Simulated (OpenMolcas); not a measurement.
**A workflow on [CuH2O2F2]2− (trans-[Cu(OH)2F2]2-)**

We compute a series of 9 runs (ROHF/ANO-R0, CASSCF(9,5)/ANO-R1, CASPT2(9,5)/ANO-R1, PC-NEVPT2(9,5)/ANO-R1, MC-PDFT[ftLSDA](9,5)/ANO-R1, SC-NEVPT2(9,5)/ANO-R1, CASPT2[IPEA 0.5](9,5)/ANO-R1) of [CuH2O2F2]2− (trans-[Cu(OH)2F2]2-). 

Program for the calculation: OpenMolcas 26.06.

1 further run of the same task is left out (it didn't finish).

## (1) The system as given

[CuH2O2F2]2−: 7 atoms, total charge -2, spin state doublet. SMILES: `[OH][Cu-2]([OH])([F])[F]`. The shape comes from GFN2-xTB, which is rough for such elements, and wasn't checked as a minimum. This is one conformer, not always the lowest.

Bond lengths: Cu1–O2 1.832 Å, Cu1–F4 1.970 Å, Cu1–O5 1.833 Å, Cu1–F7 1.974 Å, O2–H3 0.962 Å, O5–H6 0.962 Å. Angles: O2–Cu1–F4 101.8°, O2–Cu1–O5 142.0°, O2–Cu1–F7 97.3°, F4–Cu1–O5 97.4°, F4–Cu1–F7 118.9°, O5–Cu1–F7 101.7°, Cu1–O2–H3 104.9°, Cu1–O5–H6 105.0°.

## (2) A single-point energy at ROHF/ANO-R0 (sfX2C) (run 1)

Contents of mol.xyz:

```xyz
7

Cu     0.011110    -0.003780     0.054920
O      1.815680     0.154680     0.331050
H      2.210940    -0.533100    -0.212770
F     -0.435930     1.759980    -0.699760
O     -1.565810    -0.285300     0.945050
H     -2.112810     0.475300     0.728440
F      0.076830    -1.567790    -1.146930
```

Contents of step1.input:

```
&GATEWAY
 Coord
 mol.xyz
 Basis
 ANO-R0
 Group
 NoSym

&SEWARD

&SCF
 UHF
 Charge
 -2
 Spin
 2
 PrOrbitals
 1 2

&RASSCF
 FileOrb
 $Project.UnaOrb
 Spin
 2
 Nactel
 1 0 0
 Inactive
 33
 Ras2
 1
 OutOrbitals
 Canonical
 OrbListing
 Nothing
```

Command:

```bash
$ export MOLCAS_MEM=1860
$ pymolcas step1.input > step1.log
```

What it wrote:

```text
--- Start Module: gateway ---
[...]
--- Stop Module: gateway /rc=_RC_ALL_IS_WELL_ ---
[...]
      Basis functions           37
[...]
--- Start Module: scf ---
[...]
       Convergence after  29 Iterations
[...]
::    Total SCF energy                              -2001.9513255857
[...]
      Total spin, S                                     0.5133428499
[...]
--- Stop Module: scf /rc=_RC_ALL_IS_WELL_ ---
[...]
--- Start Module: rasscf ---
[...]
      Number of active orbitals                  1
[...]
      Spin quantum number                      0.5
[...]
      Active orbitals                            1
[...]
      Number of CSFs                             1
[...]
      Number of root(s) required                 1
[...]
      Convergence after 22 iterations
[...]
      printout of CI-coefficients larger than  0.05 for root  1
      energy=   -2001.948094
      conf/sym  1     Coeff  Weight
             1  u   1.00000 1.00000
      Natural orbitals and occupation numbers for root  1
      sym 1:   1.000000
      ************************************************************************************************************************
      *                                                    Final results                                                     *
[...]
::    RASSCF root number  1 Total energy:  -2001.94809400
[...]
      Total electronic charge=   67.000000
      Total            charge=   -2.000000
[...]
      Dipole Moment (debye):
      Origin of the operator (angstrom)=   -0.0150    0.0094   -0.0793
                   X=  2.2867E-01               Y= -9.3504E-02               Z=  1.1832E+00           Total=  1.2087E+00
      Center of Charge (angstrom)
[...]
--- Stop Module: rasscf /rc=_RC_ALL_IS_WELL_ ---
[...]
```

Wall time 6.3 s (1 thread of Arm Neoverse V2, shared host); peak memory 0.41 GiB.

## (3) The vertical excitations at CASSCF(9,5)/ANO-R1 (sfX2C, RICD fitting, 5 states averaged) (run 2)

mol.xyz is that of step 2.

Contents of step2.inp:

```
* CuF2H2O2 CASSCF

&GATEWAY
 COORD
 mol.xyz
 BASIS
 ANO-R0
 GROUP
 NoSym

&SEWARD

&RASSCF
 FILEORB
 $CurrDir/step1.RasOrb
 ALTER
 4
 1 18 30
 1 19 31
 1 20 32
 1 21 33
 SPIN
 2
 NACTEL
 9 0 0
 INACTIVE
 29
 RAS2
 5
 CIROOT
 5 5 1
 ORBLISTING
 Nothing
>>> COPY $Project.RunFile RUNFIL1
>>> COPY $Project.RasOrb INPORB

&GATEWAY
 COORD
 mol.xyz
 BASIS
 ANO-R1
 GROUP
 NoSym
 RICD

&SEWARD
>>> COPY $Project.RunFile RUNFIL2

&EXPBAS

&RASSCF
 FILEORB
 $Project.ExpOrb
 SPIN
 2
 NACTEL
 9 0 0
 INACTIVE
 29
 RAS2
 5
 CIROOT
 5 5 1
 ORBLISTING
 Nothing
```

Command:

```bash
$ export MOLCAS_MEM=1860
$ pymolcas step2.inp > step2.log
```

What it wrote:

```text
--- Start Module: gateway ---
[...]
--- Stop Module: gateway /rc=_RC_ALL_IS_WELL_ ---
[...]
      Basis functions           37
[...]
      Number of active orbitals                  5
[...]
      Spin quantum number                      0.5
[...]
      Active orbitals                            5
[...]
      Number of CSFs                             5
[...]
      Number of root(s) required                 5
[...]
      Convergence after 18 iterations
[...]
      printout of CI-coefficients larger than  0.05 for root  1
      energy=   -2001.947400
      conf/sym  11111     Coeff  Weight
             1  2222u  -0.90623 0.82125
             2  222u2  -0.41593 0.17300
             3  22u22   0.06939 0.00481
[...]
      Natural orbitals and occupation numbers for root  1
      sym 1:   2.000000   2.000000   2.000000   2.000000   1.000000
      Natural orbitals and occupation numbers for root  2
      sym 1:   2.000000   2.000000   1.000000   2.000000   2.000000
      Natural orbitals and occupation numbers for root  3
      sym 1:   2.000000   1.000000   2.000000   2.000000   2.000000
[...]
::    RASSCF root number  1 Total energy:  -2001.94740004
::    RASSCF root number  2 Total energy:  -2001.90731532
[...]
      Basis functions           97
[...]
--- Start Module: expbas ---
[...]
--- Stop Module: expbas /rc=_RC_ALL_IS_WELL_ ---
--- Start Module: rasscf ---
[...]
      Convergence after 16 iterations
[...]
      Natural orbitals and occupation numbers for root  2
      sym 1:   2.000000   2.000000   1.000000   2.000000   2.000000
      Natural orbitals and occupation numbers for root  3
      sym 1:   1.000000   2.000000   2.000000   2.000000   2.000000
      Natural orbitals and occupation numbers for root  4
      sym 1:   2.000000   1.000000   2.000000   2.000000   2.000000
      Natural orbitals and occupation numbers for root  5
      sym 1:   2.000000   2.000000   2.000000   1.000000   2.000000
      ************************************************************************************************************************
      *                                                    Final results                                                     *
[...]
::    RASSCF root number  2 Total energy:  -2003.23827993
::    RASSCF root number  3 Total energy:  -2003.23221670
::    RASSCF root number  4 Total energy:  -2003.23028609
::    RASSCF root number  5 Total energy:  -2003.21997119
[...]
      Total electronic charge=   67.000000
      Total            charge=   -2.000000
[...]
      Dipole Moment (debye):
      Origin of the operator (angstrom)=   -0.0150    0.0094   -0.0793
                   X=  1.5088E-01               Y= -7.3280E-02               Z=  8.0969E-01           Total=  8.2688E-01
      Center of Charge (angstrom)
[...]
--- Stop Module: rasscf /rc=_RC_ALL_IS_WELL_ ---
[...]
```

It took 20 s on 1 thread of Arm Neoverse V2, shared host; peak memory 0.41 GiB.

The roots found:

| excited state | energy (eV) |
| --- | --- |
| 1 | 0.693 |
| 2 | 0.858 |
| 3 | 0.910 |
| 4 | 1.191 |

## (4) A calculation of the kind “magnetism” at CASSCF(9,5)/ANO-R1 (sfX2C, RICD fitting, multiplet size 2, 5 states averaged) (run 3)

mol.xyz is that of step 3.

Contents of step3.input:

```
* CuF2H2O2 CASSCF
>>> EXPORT MOLCAS_PRINT=2
&GATEWAY
Coord
mol.xyz
Basis
ANO-R1
Group
NoSym
RICD
AMFI
AngMom
0.0 0.0 0.0
&SEWARD
&RASSCF
FileOrb
$CurrDir/step2.RasOrb
Spin
2
Nactel
9 0 0
Inactive
29
Ras2
5
CIRoot
5 5 1
OrbListing
Nothing
>>> COPY $Project.JobIph JOB001
&RASSI
NrOfJobIphs
1 all
SpinOrbit
MEES
EPRG
1.0
Properties
3
'ANGMOM' 1
'ANGMOM' 2
'ANGMOM' 3
&SINGLE_ANISO
MLTP
1
2
TINT
0 300 7
```

Command:

```bash
$ export MOLCAS_MEM=1860
$ pymolcas step3.input > step3.log
```

What it wrote:

```text
--- Start Module: gateway ---
[...]
--- Stop Module: gateway /rc=_RC_ALL_IS_WELL_ ---
[...]
      Basis functions           97
[...]
      Number of active orbitals                  5
[...]
      Spin quantum number                      0.5
[...]
      Active orbitals                            5
[...]
      Number of CSFs                             5
[...]
      Number of root(s) required                 5
[...]
      Convergence after  4 iterations
[...]
      printout of CI-coefficients larger than  0.05 for root  1
      energy=   -2003.263746
      conf/sym  11111     Coeff  Weight
             1  2222u  -0.25110 0.06305
             2  222u2  -0.54357 0.29547
             3  22u22  -0.09139 0.00835
             4  2u222  -0.19331 0.03737
             5  u2222  -0.77185 0.59576
[...]
      Natural orbitals and occupation numbers for root  1
      sym 1:   1.000000   2.000000   2.000000   2.000000   2.000000
      Natural orbitals and occupation numbers for root  2
      sym 1:   2.000000   2.000000   1.000000   2.000000   2.000000
      Natural orbitals and occupation numbers for root  3
      sym 1:   2.000000   2.000000   2.000000   2.000000   1.000000
      Natural orbitals and occupation numbers for root  4
      sym 1:   2.000000   1.000000   2.000000   2.000000   2.000000
      Natural orbitals and occupation numbers for root  5
      sym 1:   2.000000   2.000000   2.000000   1.000000   2.000000
      ************************************************************************************************************************
      *                                                    Final results                                                     *
[...]
::    RASSCF root number  1 Total energy:  -2003.26374566
::    RASSCF root number  2 Total energy:  -2003.23827992
[...]
      Total electronic charge=   67.000000
      Total            charge=   -2.000000
[...]
      Dipole Moment (debye):
      Origin of the operator (angstrom)=   -0.0150    0.0094   -0.0793
                   X=  1.5089E-01               Y= -7.3282E-02               Z=  8.0971E-01           Total=  8.2690E-01
      Center of Charge (angstrom)
[...]
--- Start Module: rassi ---
[...]
::    SO-RASSI State    7     Total energy:   -2003.22965893537207
::    SO-RASSI State    8     Total energy:   -2003.22965893537207
::    SO-RASSI State    9     Total energy:   -2003.21834092792733
::    SO-RASSI State   10     Total energy:   -2003.21834092792733
   Eigenvalues of complex Hamiltonian:
   -----------------------------------
  (Shifted by EMIN (a.u.) =      -2003.2637456649)
 SO State       Relative EMIN(au)   Rel lowest level(eV)    D:o, cm**(-1)
     1            -0.0006307797        0.0000000000              0.0000
     2            -0.0006307797        0.0000000000              0.0000
     3             0.0242729561        0.6776651732           5465.7382
     4             0.0242729561        0.6776651732           5465.7382
     5             0.0310951031        0.8633052506           6963.0264
     6             0.0310951031        0.8633052506           6963.0264
     7             0.0340867295        0.9447115528           7619.6125
     8             0.0340867295        0.9447115528           7619.6125
     9             0.0454047370        1.2526902250          10103.6280
    10             0.0454047370        1.2526902250          10103.6280
[...]
--- Stop Module: rassi /rc=_RC_ALL_IS_WELL_ ---
--- Start Module: single_aniso ---
[...]
--- Stop Module: single_aniso /rc=_RC_ALL_IS_WELL_ ---
[...]
```

It took 12 s on 1 thread of Arm Neoverse V2, shared host; peak memory 0.12 GiB.

The roots found:

| excited state | energy (eV) | strength | label |
| --- | --- | --- | --- |
| 1 | 0.693 | 0.0000 | doublet |
| 2 | 0.858 | 0.0000 | doublet |
| 3 | 0.910 | 0.0000 | doublet |
| 4 | 1.191 | 0.0000 | doublet |

Runs 4 to 8 aren't shown in full; the table further down has their settings and results.

## (5) The vertical excitations at CASPT2[IPEA 0.5](9,5)/ANO-R1 (sfX2C, RICD fitting, ipea shift 0.5 Eh, pt2 variant RMS, real shift 0.3 Eh, 5 states averaged) (run 9)

mol.xyz is that of step 4.

Contents of step9.inp:

```
&GATEWAY
Coord
mol.xyz
Basis
ANO-R1
Group
NoSym
RICD
&SEWARD
&RASSCF
FileOrb
$CurrDir/step2.RasOrb
Spin
2
Nactel
9 0 0
Inactive
29
Ras2
5
CIRoot
5 5 1
OrbListing
Nothing
PRWF
0.1
&CASPT2
RMultistate
all
IPEA
0.5
Shift
0.3
```

Command:

```bash
$ export MOLCAS_MEM=1860
$ pymolcas step9.inp > step9.log
```

What it wrote:

```text
--- Start Module: gateway ---
[...]
--- Stop Module: gateway /rc=_RC_ALL_IS_WELL_ ---
[...]
      Basis functions           97
[...]
--- Start Module: rasscf ---
[...]
      Number of active orbitals                  5
[...]
      Spin quantum number                      0.5
[...]
      Active orbitals                            5
[...]
      Number of CSFs                             5
[...]
      Number of root(s) required                 5
[...]
      Convergence after  4 iterations
[...]
      printout of CI-coefficients larger than  0.10 for root  1
      energy=   -2003.263746
      conf/sym  11111     Coeff  Weight
             1  2222u  -0.25110 0.06305
             2  222u2  -0.54357 0.29547
             4  2u222  -0.19331 0.03737
             5  u2222  -0.77185 0.59576
[...]
      Natural orbitals and occupation numbers for root  1
      sym 1:   1.000000   2.000000   2.000000   2.000000   2.000000
      Natural orbitals and occupation numbers for root  2
      sym 1:   2.000000   2.000000   1.000000   2.000000   2.000000
      Natural orbitals and occupation numbers for root  3
      sym 1:   2.000000   2.000000   2.000000   2.000000   1.000000
      Natural orbitals and occupation numbers for root  4
      sym 1:   2.000000   1.000000   2.000000   2.000000   2.000000
      Natural orbitals and occupation numbers for root  5
      sym 1:   2.000000   2.000000   2.000000   1.000000   2.000000
      ************************************************************************************************************************
      *                                                    Final results                                                     *
[...]
::    RASSCF root number  1 Total energy:  -2003.26374566
::    RASSCF root number  2 Total energy:  -2003.23827992
[...]
      Total electronic charge=   67.000000
      Total            charge=   -2.000000
[...]
      Dipole Moment (debye):
      Origin of the operator (angstrom)=   -0.0150    0.0094   -0.0793
                   X=  1.5089E-01               Y= -7.3282E-02               Z=  8.0971E-01           Total=  8.2690E-01
      Center of Charge (angstrom)
[...]
--- Stop Module: rasscf /rc=_RC_ALL_IS_WELL_ ---
[...]
--- Start Module: caspt2 ---
[...]
::    RMS-CASPT2 Root  2     Total energy:  -2004.54298014
::    RMS-CASPT2 Root  3     Total energy:  -2004.53331509
::    RMS-CASPT2 Root  4     Total energy:  -2004.53271167
::    RMS-CASPT2 Root  5     Total energy:  -2004.51911724
[...]
--- Stop Module: caspt2 /rc=_RC_ALL_IS_WELL_ ---
[...]
```

Wall time 23 s (1 thread of Arm Neoverse V2, shared host); peak memory 0.12 GiB.

The roots found:

| excited state | energy (eV) |
| --- | --- |
| 1 | 0.886 |
| 2 | 1.149 |
| 3 | 1.165 |
| 4 | 1.535 |

## (6) The series

| run | level | integral approximation | task | energy (Eh) | wall time |
| --- | --- | --- | --- | --- | --- |
| 1 | ROHF/ANO-R0 (sfX2C) | none | energy | -2001.948094 | 6.3 s |
| 2 | CASSCF(9,5)/ANO-R1 (sfX2C, RICD fitting, 5 states averaged) | RICD | excited | -2003.263746 | 20 s |
| 3 | CASSCF(9,5)/ANO-R1 (sfX2C, RICD fitting, multiplet size 2, 5 states averaged) | RICD | magnetism | -2003.263746 | 12 s |
| 4 | CASPT2(9,5)/ANO-R1 (sfX2C, RICD fitting, ipea shift 0.25 Eh, multiplet size 2, pt2 variant SS, 5 states averaged) | RICD | magnetism | -2004.583186 | 23 s |
| 5 | PC-NEVPT2(9,5)/ANO-R1 (sfX2C, RICD fitting, pt2 variant QD-PC-NEVPT2, 5 states averaged) | RICD | excited | -2004.540484 | 17 s |
| 6 | MC-PDFT[ftLSDA](9,5)/ANO-R1 (sfX2C, RICD fitting, 5 states averaged) | RICD | excited | -2002.787297 | 15 s |
| 7 | CASPT2(9,5)/ANO-R1 (sfX2C, RICD fitting, ipea shift 0.25 Eh, pt2 variant SS) | RICD | energy | not converged | 61 s |
| 8 | SC-NEVPT2(9,5)/ANO-R1 (sfX2C, RICD fitting, pt2 variant SC-NEVPT2) | RICD | energy | not converged | 62 s |
| 9 | CASPT2[IPEA 0.5](9,5)/ANO-R1 (sfX2C, RICD fitting, ipea shift 0.5 Eh, pt2 variant RMS, real shift 0.3 Eh, 5 states averaged) | RICD | excited | -2004.575538 | 23 s |

## (7) Results

| quantity | value |
| --- | --- |
| run 9, CASPT2[IPEA 0.5](9,5)/ANO-R1: energy of the lowest of 5 roots | -2004.57554 Eh |
| run 9, CASPT2[IPEA 0.5](9,5)/ANO-R1: lowest excitation energy within this active space | 0.89 eV |

In run 1 the basis is minimal, so the values are rough. All runs together took 4 min, the longest 62 s. 2 of the 9 runs did not end normally.

A small anion of this charge may not be bound in the gas phase; the finite basis can hold electrons that would leave.
